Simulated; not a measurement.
# Ga3B2As: a trial structure relaxed, part 3 of 3

The task: take a trial cell of Ga3B2As to zero force and stress.

DFT PBE, scalar-relativistic, plane waves, PAW. The steps go on from the part before.

## Step 4: Changed: occupations.method tetrahedron, accuracy high, width left out

Input file input.yaml:

```yaml
crystal:
  lattice:
    - [2.6942612677, 1.5555324699, 4.3092924094]
    - [-2.6942612677, 1.5555324699, 4.3092924094]
    - [0.0, -3.1110649346, 4.3092924112]
  atoms:
    - { symbol: Ga, position: [0.0, 0.5, 0.0] }
    - { symbol: Ga, position: [0.5, 0.0, 0.0] }
    - { symbol: Ga, position: [0.0, 0.0, 0.5] }
    - { symbol: B, position: [0.5624530411, 0.5624530411, 0.5624530411] }
    - { symbol: B, position: [0.4375469589, 0.4375469589, 0.4375469589] }
    - { symbol: As, position: [0.0, 0.0, 0.0] }
basis:
  ecutwfc: 420
kpoints:
  mp_grid: { grid: [12, 12, 12] }
hamiltonian:
  xc: pbe
scf:
  occupations: { method: tetrahedron }
output:
  forces: true
  eigenvalues: true
  stress: true
accuracy: high
```

On the command line:

```
$ dft run input.yaml --threads 1 --pin off --max-ram 2560MiB --backend cpu --events-out ev --progress --plain --runs-dir out
```

Standard output (excerpt; [...] marks lines left out):

```text
Warning: output.forces, output.stress, relax.cell or npt_langevin: where a Kohn–Sham band that disperses or a degenerate level is filled in part under the method tetrahedron, the forces or the stress that this run publishes need not agree with its energy (scf.occupations.method in the [...]
Warning: RAYON_NUM_THREADS=1 ignored (pool sized by the plan → 1); use --threads N
[...]
Pseudopotentials: kind: paw
Pseudopotential: Ga, paw, valence charge 13, recommended cutoff 420 eV (normal), Ga.paw
Pseudopotential: B, paw, valence charge 3, recommended cutoff 420 eV (normal), B.paw
[...]
Fermi energy:    7.612126 eV
[...]
--- Forces (eV/Å), atoms counted from 1 ---
  atom   1  Ga    -0.00000000     0.00000000    -0.00000000
  atom   2  Ga    -0.00000000    -0.00000000     0.00000000
  atom   3  Ga     0.00000000     0.00000000    -0.00000000
  atom   4  B      0.00000000    -0.00000000    -0.01938964
  atom   5  B     -0.00000000     0.00000000     0.01938964
  atom   6  As     0.00000000     0.00000000     0.00000000
[...]
--- Stress (GPa, compression-positive) ---
       -0.044235      -0.000000       0.000000
       -0.000000      -0.044235       0.000000
        0.000000       0.000000       0.150052
  P = ⅓ Tr σ = 0.0205 GPa (0.205 kbar)
--- Band table (eV; the first three rows and the last of 189) ---
[...]
```

Wall time 49 s (1 thread of Intel Xeon at 2.70GHz, shared host); peak memory 0.8 GiB.

```
    run     ending        energy change  pressure (GPa)  gap (eV)  force (eV/Å)  cycles     time
 step 3  converged                    0             0.0      0.00          0.00       -  8.6 min
variant  converged  +0.7 meV/atom (σ→0)             0.0      0.00          0.02      11     49 s
```

Changing the smearing and accuracy level moves the energy by +0.7 meV/atom (σ→0 values).

## Step 5: Relaxation repeated from the relaxed cell

Input file input.yaml:

```yaml
crystal:
  lattice:
    - [2.6942612677, 1.5555324699, 4.3092924094]
    - [-2.6942612677, 1.5555324699, 4.3092924094]
    - [0.0, -3.1110649346, 4.3092924112]
  atoms:
    - { symbol: Ga, position: [0.0, 0.5, 0.0] }
    - { symbol: Ga, position: [0.5, 0.0, 0.0] }
    - { symbol: Ga, position: [0.0, 0.0, 0.5] }
    - { symbol: B, position: [0.5624530411, 0.5624530411, 0.5624530411] }
    - { symbol: B, position: [0.4375469589, 0.4375469589, 0.4375469589] }
    - { symbol: As, position: [0.0, 0.0, 0.0] }
basis:
  ecutwfc: 420
kpoints:
  mp_grid: { grid: [12, 12, 12] }
hamiltonian:
  xc: pbe
scf:
  occupations: { method: gaussian, width: 0.1 }
output:
  forces: true
  stress: true
  eigenvalues: true
  write_density: true
  write_potential: true
  elf: true
  volumetric_format: npy
relax:
  adjacent_minimum: "off"
  f_tol: 0.01
  max_steps: 80
  cell: { stress_tol: 0.05 }
```

On the command line:

```
$ dft run input.yaml --threads 1 --pin off --max-ram 2560MiB --backend cpu --events-out ev --progress --plain --runs-dir out
```

Standard output:

```text
Warning: RAYON_NUM_THREADS=1 ignored (pool sized by the plan → 1); use --threads N
[... 10 set-up lines as earlier in the session ...]
Crystal: 6 atoms, lattice volume = 108.362 Å³
Basis set: ecut = 420 eV, 2097 PW (Γ), exchange–correlation on 72×72×72 points (8 copies of the dense FFT grid, shifted against one another)
Bands: 36, of which v1, the nominal top of the filled ones, is band 30 counted from 1 (29 counted from 0)
[... 1 set-up line as earlier in the session ...]
Space group: R-3m (ITA 166), of the structure as read, at distance tolerance 4.8e-5 Å
k-points: 189 of 1728
[... 10 set-up lines as earlier in the session ...]
SCF iter   1: F=—  HF=-16510.315153 eV  |F-HF|=—  |Δ(HF+E_count)|=         —  Δρ=3.84e-3  dr2=1.28e-2  ethr=1.77e-3  ⟨swp⟩=5.4  Hψ=26528  notcnv=0
preconditioner: auto → Kerker (q_TF=auto, 2.472 Å⁻¹)  [metal: Δε(μ)=0.002 eV  Ē_g=13.123 eV  σ=0.100 eV  W_gap=0.01  n_scr=26 (ndim 8)  ℏωp=25.2 eV  f_vac=0.000  D(μ)=3.03/eV (n_scr^D=14)]
SCF iter   2: F=—  HF=-16510.314239 eV  |F-HF|=—  |Δ(HF+E_count)|=   9.14e-4  Δρ=2.22e-3  dr2=5.30e-3  ethr=2.13e-5  ⟨swp⟩=1.2  Hψ=8916  notcnv=0
SCF iter   3: F=—  HF=-16510.314638 eV  |F-HF|=—  |Δ(HF+E_count)|=   3.99e-4  Δρ=7.77e-4  dr2=4.47e-4  ethr=8.83e-6  ⟨swp⟩=2.0  Hψ=11385  notcnv=0
SCF iter   4: F=—  HF=-16510.314085 eV  |F-HF|=—  |Δ(HF+E_count)|=   5.53e-4  Δρ=2.22e-4  dr2=6.06e-5  ethr=7.45e-7  ⟨swp⟩=2.0  Hψ=11189  notcnv=0
SCF iter   5: F=—  HF=-16510.314100 eV  |F-HF|=—  |Δ(HF+E_count)|=   1.53e-5  Δρ=1.05e-4  dr2=7.64e-6  ethr=1.01e-7  ⟨swp⟩=2.0  Hψ=12339  notcnv=0
SCF iter   6: F=—  HF=-16510.314098 eV  |F-HF|=—  |Δ(HF+E_count)|=   2.04e-6  Δρ=2.74e-5  dr2=8.71e-7  ethr=1.27e-8  ⟨swp⟩=2.0  Hψ=12330  notcnv=0
SCF iter   7: F=—  HF=-16510.314098 eV  |F-HF|=—  |Δ(HF+E_count)|=   3.62e-7  Δρ=1.15e-5  dr2=1.72e-7  ethr=1.45e-9  ⟨swp⟩=2.0  Hψ=12334  notcnv=0
SCF iter   8: F=-16510.314098 eV  HF=-16510.314098 eV  |F-HF|=8.43e-9  |Δ(HF+E_count)|=   8.09e-8  Δρ=4.67e-6  dr2=3.60e-8  ethr=1.67e-10  ⟨swp⟩=10.2  Hψ=44820  notcnv=0
SCF 1 converged in 8 iterations: F = -16510.314098 eV  dr2 = 3.60e-8
relax step   1: F+E_penalty+E_count = -16510.31409801 eV  Δ(F+E_penalty+E_count) = +0.000e0 eV  max|allowed force component| = 2.718e-3 eV/Å  Δτ_max = 0.0000 Å  P = +0.020 GPa  Ω = 108.362 Å³  (8 SCF iters, dr2 threshold 1.00e-7 eV, accepted)
[... 2 set-up lines as earlier in the session ...]
iter 1 solved again at ethr=6.25e-8 eV; its pass at ethr=3.10e-3 eV (dr2=3.75e-5 eV) is discarded
SCF iter   1: F=—  HF=-16510.314098 eV  |F-HF|=—  |Δ(HF+E_count)|=         —  Δρ=4.66e-6  dr2=3.57e-8  ethr=6.25e-8  ⟨swp⟩=2.8  Hψ=41878  notcnv=0
preconditioner: auto → Kerker (q_TF=auto, 2.472 Å⁻¹)  [metal: Δε(μ)=0.003 eV  Ē_g=13.130 eV  σ=0.100 eV  W_gap=0.02  n_scr=26 (ndim 8)  ℏωp=25.2 eV  f_vac=0.000  D(μ)=3.02/eV (n_scr^D=14)]
SCF iter   2: F=—  HF=-16510.314098 eV  |F-HF|=—  |Δ(HF+E_count)|=   4.74e-7  Δρ=3.19e-6  dr2=1.50e-8  ethr=5.95e-11  ⟨swp⟩=2.3  Hψ=12316  notcnv=0
SCF iter   3: F=—  HF=-16510.314098 eV  |F-HF|=—  |Δ(HF+E_count)|=   1.08e-8  Δρ=1.76e-6  dr2=4.60e-9  ethr=2.50e-11  ⟨swp⟩=2.0  Hψ=11466  notcnv=0
SCF iter   4: F=—  HF=-16510.314098 eV  |F-HF|=—  |Δ(HF+E_count)|=   2.03e-9  Δρ=5.05e-7  dr2=3.35e-10  ethr=7.66e-12  ⟨swp⟩=2.0  Hψ=11556  notcnv=0
SCF iter   5: F=-16510.314098 eV  HF=-16510.314098 eV  |F-HF|=1.46e-11  |Δ(HF+E_count)|=  3.27e-11  Δρ=1.79e-7  dr2=3.49e-11  ethr=1.00e-12  ⟨swp⟩=5.0  Hψ=37265  notcnv=0
SCF 2 converged in 5 iterations: F = -16510.314098 eV  dr2 = 3.49e-11
relax step   2: F+E_penalty+E_count = -16510.31409802 eV  Δ(F+E_penalty+E_count) = -1.276e-8 eV  max|allowed force component| = 2.887e-3 eV/Å  Δτ_max = 0.0000 Å  P = +0.020 GPa  Ω = 108.362 Å³  stress off target by 3.70e-2 GPa  SCF on the basis re-selected at this cell (its energy is not comparable with the rows above)  (5 SCF iters)
basis re-selected at this cell: Δ(F+E_penalty+E_count) = -1.276e-8 eV, ΔP = -0.000 GPa vs the last step (what re-selecting the basis moved, of the pressure what is left beyond the Pulay correction that the steps carried, after the strain that the cell walked since its last selection, with what the two solves' SCF thresholds leave and, on support functions, any second-order correction that the steps lacked; it is no measure of the basis error at this ecutwfc). This SCF's stress stands 3.70e-2 GPa from its target on what of the cell is left free (relax.cell.stress_tol is 5.00e-2 GPa) and its largest allowed force component is 2.89e-3 eV/Å (relax.f_tol is 1.00e-2 eV/Å): within both
SCF converged after 5 iterations
Free energy (F): -16510.314098 eV
Harris-Foulkes:  -16510.314098 eV  (|F-HF|=1.46e-11)
Internal energy: -16510.298978 eV  (E = F + TS)
E sigma→0 (E₀):  -16510.306538 eV
Entropy (-TS):   -0.015120 eV (-2.520 meV/atom)
Fermi energy:    7.610182 eV
--- Per-component energies (eV) ---
  E_band       = -445.321784
  E_kinetic    = 525.819427
  E_local      = -8542.099885  (includes V_loc(G=0)·N_el)
  E_nonlocal   = 628.068182
  E_hartree    = 4130.096272
  E_xc         = -344.557654
  E_vxc        = -320.805118  (∫ρ·V_xc dr)
  E_paw        = -7952.428385  (= ΣΔE_a)
  E_vpaw       = -996.496510  (= ΣTr[D̂ρ^β])
  E_aug_tail   = -0.000356  (compensation charges beyond the density's cutoff)
  E_ewald      = -4955.196579
  E_smearing   = -0.015120  (= −TS)
  E_closure    = -0.000000  (closes the sum)
  Σ components = -16510.314098   (vs F -16510.314098, Δ=0.00e0)
--- Forces (eV/Å), atoms counted from 1 ---
  atom   1  Ga    -0.00000000     0.00000000    -0.00000000
  atom   2  Ga    -0.00000000     0.00000000     0.00000000
  atom   3  Ga     0.00000000     0.00000000     0.00000000
  atom   4  B     -0.00000000    -0.00000000    -0.00288714
  atom   5  B     -0.00000000     0.00000000     0.00288714
  atom   6  As     0.00000000     0.00000000    -0.00000000
  max |Σ_I F_I| component: 2.78e-17 eV/Å
--- Stress (GPa, compression-positive) ---
        0.010985      -0.000000       0.000000
       -0.000000       0.010985       0.000000
        0.000000       0.000000       0.037023
  P = ⅓ Tr σ = 0.0197 GPa (0.197 kbar)
--- Band table (eV; the first three rows and the last of 189) ---
  k-point 0: bands = ["-28.1690", "-28.1562", "-28.1562", "-28.1073", "-28.1073", "-7.7320", "-7.6118", "-7.5629", "-7.5629", "-7.4070", "-7.3540", "-7.3540", "-7.2344", "-7.2344", "-7.2031", "-7.1971", "-7.1971", "-7.1431", "-7.1431", "-7.0220", "-4.7799", "-0.7755", "2.0540", "3.1835", "3.5758", "3.5758", "4.7806", "4.7806", "5.3039", "6.2722", "6.2722", "6.8133", "6.9413", "9.7411", "9.7411", "13.0815"]
  k-point 1: bands = ["-28.1690", "-28.1562", "-28.1562", "-28.1073", "-28.1073", "-7.7236", "-7.6063", "-7.5610", "-7.5548", "-7.4037", "-7.3540", "-7.3515", "-7.2380", "-7.2349", "-7.2049", "-7.2015", "-7.1977", "-7.1512", "-7.1442", "-7.0299", "-4.7468", "-0.8391", "1.9228", "2.9403", "3.4868", "3.6162", "4.8856", "4.8922", "5.5892", "6.2632", "6.2665", "6.8422", "7.1347", "9.8836", "9.9154", "12.7846"]
  k-point 2: bands = ["-28.1690", "-28.1562", "-28.1562", "-28.1073", "-28.1072", "-7.6997", "-7.5914", "-7.5547", "-7.5310", "-7.3940", "-7.3540", "-7.3441", "-7.2492", "-7.2365", "-7.2143", "-7.2113", "-7.1985", "-7.1745", "-7.1484", "-7.0518", "-4.6496", "-1.0262", "1.6325", "2.4728", "3.3047", "3.7366", "5.0475", "5.0609", "6.0687", "6.2750", "6.3415", "7.2630", "7.5708", "10.2531", "10.3657", "12.0707"]
  k-point 188: bands = ["-28.1688", "-28.1560", "-28.1560", "-28.1072", "-28.1072", "-7.7071", "-7.5626", "-7.5626", "-7.5267", "-7.4058", "-7.3603", "-7.3603", "-7.2393", "-7.2393", "-7.2044", "-7.1976", "-7.1976", "-7.1485", "-7.1485", "-7.0220", "-3.7105", "-2.9977", "1.2368", "3.3672", "3.3672", "3.5137", "3.8894", "3.8894", "6.3363", "7.9603", "9.0336", "9.0336", "9.2974", "10.6479", "10.6479", "12.2158"]
--- Relaxed structure (1 steps of the walk, 1 accepted, 1 SCFs on fresh bases) ---
  F+E_penalty+E_count = -16510.31409802 eV   max|allowed force component| = 2.887e-3 eV/Å   (the final SCF, on the basis selected at the relaxed cell)
  cell:  # Å, volume = 108.3617 Å³
    - [2.6942612676938418, 1.5555324698679789, 4.309292409387158]
    - [-2.6942612676938418, 1.5555324698679789, 4.309292409387158]
    - [0.0, -3.1110649346426866, 4.309292411225685]
  atoms:
    - { symbol: Ga, position: [0.0, 0.5, 2.7755575615628914e-17] }
    - { symbol: Ga, position: [0.5, 0.0, 2.7755575615628914e-17] }
    - { symbol: Ga, position: [0.0, 0.0, 0.5] }
    - { symbol: B, position: [0.5624530411, 0.5624530411, 0.5624530411] }
    - { symbol: B, position: [0.4375469589, 0.4375469589, 0.43754695890000006] }
    - { symbol: As, position: [0.0, 0.0, 0.0] }
```

Run time: 85 s. Hardware: 1 thread of Intel Xeon at 2.70GHz, shared host; peak memory 0.81 GiB.

The steps of the relaxation:

| step | E - E(step 1) (eV/cell) | largest force component (eV/Å) | pressure (GPa) | volume (Å³) |
| --- | --- | --- | --- | --- |
| 1 | 0.0000 | 0.0027 | 0.02 | 108.36 |
| 2 | 0.0000 | 0.0029 | 0.02 | 108.36 |

Step 1 is the start. Step 2 repeats the geometry before it on a plane-wave basis chosen anew for that cell, so its energy need not be comparable with the rows above.

Lengths and angles in the start's conventional setting:

|  | before | after | change |
| --- | --- | --- | --- |
| a (Å) | 5.389 | 5.389 | 0.0 % |
| b (Å) | 5.389 | 5.389 | 0.0 % |
| c (Å) | 12.928 | 12.928 | 0.0 % |
| volume (Å³/atom) | 18.06 | 18.06 | 0.0 % |
| shortest distance (Å) | 1.615 | 1.615 | 0.0 % |
| space group (0.01 Å) | R-3m | R-3m | same |

The run keeps the 12 symmetry operations of the start, so it could not have lowered the symmetry.

The maps below are laid out on this run's own conventional cell (a, b, c = 5.389, 5.389, 12.928 Å).

Density in a lattice plane of the grid's cell (edges 5.39 and 12.93 Å, at 0.000 of the third edge), which holds Ga and B and As.

Ten even steps from ' ' (0.03 e/Å³) to '@' (46.88 e/Å³):
```
                    
                    
                    
                    
                    
                    
                    
                    
                    
          @@        
                    
                    
                    
                    
                    
                    
                    
                    
                    
##..              ..
```
Columns run along the first of these edges and rows up along the second, over one cell in 10 and 20 even steps from the bottom left corner. Atoms in the plane (fractional): Ga at (0.50, 0.50), B at (0.00, 0.56), B at (1.00, 0.44), As at (0.00, 0.00).

ELF in the same plane.

Values, 12 rows by 6 columns:
```
0.49 0.43 0.25 0.22 0.25 0.43
0.40 0.29 0.26 0.28 0.26 0.29
0.25 0.29 0.24 0.16 0.24 0.29
0.66 0.17 0.12 0.29 0.12 0.17
0.25 0.69 0.24 0.30 0.24 0.69
0.92 0.57 0.25 0.46 0.25 0.57
0.25 0.69 0.24 0.30 0.24 0.69
0.66 0.17 0.12 0.29 0.12 0.17
0.25 0.29 0.24 0.16 0.24 0.29
0.40 0.29 0.26 0.28 0.26 0.29
0.49 0.43 0.25 0.22 0.25 0.43
0.40 0.66 0.13 0.03 0.13 0.66
```
Columns run along the first of these edges and rows up along the second, over one cell in 6 and 12 even steps from the bottom left corner. Atoms in the plane (fractional): Ga at (0.50, 0.50), B at (0.00, 0.56), B at (1.00, 0.44), As at (0.00, 0.00).

Both are smooth fields of the valence electrons: close to the nuclei they are not physical.

Maxima of ELF outside the ion cores: 0.93 beside B, off the lines to its neighbours, 1.0 Å from B; 0.92 on the B–B line, 0.8 Å from B; 0.67 beside As, off the lines to its neighbours, 0.9 Å from As.

## Step 6: What came out

The summary covers parts 1 to 3. Changes of volume or cell count from the first structure of part 1.

| quantity | value |
| --- | --- |
| symmetry at the end (tolerance 0.05 Å) | space group R-3m (No. 166) |
| conventional cell | a = 5.389 Å, b = 5.389 Å, c = 12.928 Å, α = 90.00°, β = 90.00°, γ = 120.00° |
| volume | 18.06 Å³/atom |
| energy over the elements | +1.12 eV/atom |
| gap on the mesh | none (metal) |

What this shows: The space group R-3m (No. 166) is kept, and the volume per atom grows by 9.1 % from the first guess. With a positive formation energy it can't be a ground state. No finished test with a distortion of lower symmetry is shown, so the end may be a saddle point.
